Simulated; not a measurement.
# Alloy of Si and C (12 of 64 Si sites exchanged), 64 atoms

How does this alloy cell relax, and what gap do PBEsol and r²SCAN give?

Program: an electronic-structure code, PAW, plane waves. These are calculated values, not measurements.

## (1) Starting point

64 atoms (52 Si, 12 C); a = 10.152 Å, b = 10.152 Å, c = 10.152 Å, α = 90.00°, β = 90.00°, γ = 90.00°. All atoms were shaken off their sites by about 0.02 Å along each axis; atoms next to an added one may be pushed further to make room.

The runs, in order: (2) PBEsol cell relaxation at the single k point (¼, ¼, ¼), on 1 × NVIDIA H100 80GB HBM3 with 4 threads of AMD EPYC 7R13; (3) r²SCAN single point at the single k point (¼, ¼, ¼), on 1 × NVIDIA H100 80GB HBM3 with 4 threads of AMD EPYC 7R13.

## (2) PBEsol relaxation of the cell and the positions

Input file in.yaml:

```yaml
crystal:
  lattice:
    - [10.151564, 0.000000, 0.000000]
    - [0.000000, 10.151564, 0.000000]
    - [0.000000, 0.000000, 10.151564]
  atoms:
    - { symbol: Si, position: [0.003305, 0.001457, 0.998641] }
    - { symbol: Si, position: [0.999932, 0.000590, 0.499364] }
    - { symbol: Si, position: [0.999284, 0.497035, 0.001025] }
    - { symbol: Si, position: [0.999730, 0.498530, 0.498256] }
    - { symbol: Si, position: [0.497183, 0.997904, 0.000537] }
    - { symbol: Si, position: [0.498265, 0.001403, 0.498785] }
    - { symbol: Si, position: [0.498852, 0.499847, 0.998609] }
    - { symbol: Si, position: [0.495216, 0.500623, 0.497113] }
    - { symbol: Si, position: [0.127540, 0.121702, 0.126460] }
    - { symbol: Si, position: [0.123274, 0.123691, 0.627771] }
    - { symbol: Si, position: [0.124409, 0.624812, 0.124158] }
    - { symbol: Si, position: [0.624124, 0.624857, 0.629128] }
    - { symbol: Si, position: [0.248806, 0.249359, 0.002327] }
    - { symbol: Si, position: [0.250631, 0.248323, 0.498396] }
    - { symbol: Si, position: [0.251783, 0.750381, 0.000686] }
    - { symbol: Si, position: [0.250537, 0.755661, 0.501719] }
    - { symbol: Si, position: [0.751040, 0.249294, 0.999486] }
    - { symbol: Si, position: [0.749818, 0.249190, 0.499094] }
    - { symbol: Si, position: [0.748750, 0.748455, 0.001122] }
    - { symbol: Si, position: [0.754168, 0.753176, 0.497479] }
    - { symbol: Si, position: [0.374354, 0.375780, 0.124734] }
    - { symbol: Si, position: [0.375914, 0.375635, 0.625805] }
    - { symbol: Si, position: [0.377203, 0.875619, 0.123988] }
    - { symbol: Si, position: [0.375886, 0.876070, 0.628997] }
    - { symbol: Si, position: [0.874515, 0.377413, 0.119355] }
    - { symbol: Si, position: [0.876771, 0.876321, 0.126706] }
    - { symbol: Si, position: [0.873207, 0.876570, 0.622417] }
    - { symbol: Si, position: [0.247607, 0.498053, 0.246522] }
    - { symbol: Si, position: [0.251267, 0.500591, 0.753904] }
    - { symbol: Si, position: [0.752635, 0.997859, 0.252431] }
    - { symbol: Si, position: [0.748067, 0.002046, 0.749415] }
    - { symbol: Si, position: [0.751242, 0.501264, 0.250286] }
    - { symbol: Si, position: [0.753044, 0.502343, 0.744913] }
    - { symbol: Si, position: [0.378017, 0.124001, 0.374471] }
    - { symbol: Si, position: [0.375639, 0.124018, 0.875841] }
    - { symbol: Si, position: [0.874931, 0.127160, 0.377019] }
    - { symbol: Si, position: [0.877094, 0.123131, 0.873380] }
    - { symbol: Si, position: [0.871841, 0.625576, 0.376020] }
    - { symbol: Si, position: [0.874704, 0.626693, 0.872770] }
    - { symbol: Si, position: [0.999595, 0.246324, 0.748288] }
    - { symbol: Si, position: [0.999583, 0.748373, 0.751690] }
    - { symbol: Si, position: [0.503731, 0.250094, 0.249965] }
    - { symbol: Si, position: [0.503754, 0.251058, 0.747468] }
    - { symbol: Si, position: [0.499532, 0.750137, 0.247435] }
    - { symbol: Si, position: [0.502102, 0.750777, 0.752614] }
    - { symbol: Si, position: [0.127740, 0.374586, 0.373308] }
    - { symbol: Si, position: [0.124307, 0.373291, 0.874330] }
    - { symbol: Si, position: [0.127430, 0.878045, 0.376389] }
    - { symbol: Si, position: [0.124613, 0.872281, 0.874522] }
    - { symbol: Si, position: [0.625280, 0.375147, 0.376531] }
    - { symbol: Si, position: [0.627169, 0.374140, 0.876335] }
    - { symbol: Si, position: [0.624068, 0.878420, 0.873779] }
    - { symbol: C, position: [0.124752, 0.630553, 0.626274] }
    - { symbol: C, position: [0.625778, 0.125202, 0.126266] }
    - { symbol: C, position: [0.624005, 0.127398, 0.624611] }
    - { symbol: C, position: [0.624679, 0.625440, 0.124861] }
    - { symbol: C, position: [0.874744, 0.372029, 0.624277] }
    - { symbol: C, position: [0.250962, 0.003603, 0.247901] }
    - { symbol: C, position: [0.246350, 0.002029, 0.749214] }
    - { symbol: C, position: [0.372145, 0.624302, 0.373353] }
    - { symbol: C, position: [0.375998, 0.626020, 0.874964] }
    - { symbol: C, position: [0.000258, 0.247368, 0.250918] }
    - { symbol: C, position: [0.000695, 0.752710, 0.251099] }
    - { symbol: C, position: [0.625444, 0.871220, 0.376797] }
  symmetry: { detect: false }
kpoints:
  mp_grid: { grid: [1, 1, 1], shift: [0.25, 0.25, 0.25] }
hamiltonian:
  xc: pbesol
scf:
  occupations: { method: fermi_dirac, width: 0.01 }
relax:
  f_tol: 0.03
  max_steps: 80
  escape_saddle: false
  adjacent_minimum: "off"
  cell: { fix: [shape] }
output:
  forces: true
  eigenvalues: true
  populations: true
```

Command:

```bash
> dft run in.yaml --threads 4 --pin off --max-ram 42750MiB --runs-dir r --events-out ev --progress --plain --backend cuda --devices 0, --max-vram 37GiB
```

Further steps of the session: r²SCAN single point.

Q: Predict the outcome of this session. Wanted: for each run, top filled to lowest empty.

As calculated:

| level | time | top filled to lowest empty (eV) |
| --- | --- | --- |
| PBEsol, relaxation | 8.8 s (GPU) | 0.61 |
| r²SCAN | 5.7 s (GPU) | 0.89 |

```
     quantity                                                                         value
   relaxation                                             7 recorded steps, 24.30 eV gained
largest shift                                                                 0.42 Å (Si17)
 relaxed cell  a = 10.047 Å, b = 10.047 Å, c = 10.047 Å, α = 90.00°, β = 90.00°, γ = 90.00°
   mean bonds                                                     C–Si 1.963, Si–Si 2.323 Å
```

**What this shows.** Relaxation gains 24.30 eV, with shifts up to 0.42 Å (Si17), while the volume changes by -3.1 %. The mean lengths of the listed bonds run from C–Si 1.96 Å to Si–Si 2.32 Å. With one k point the spacing samples only the states that fold onto it, so it can exceed the gap over the zone.
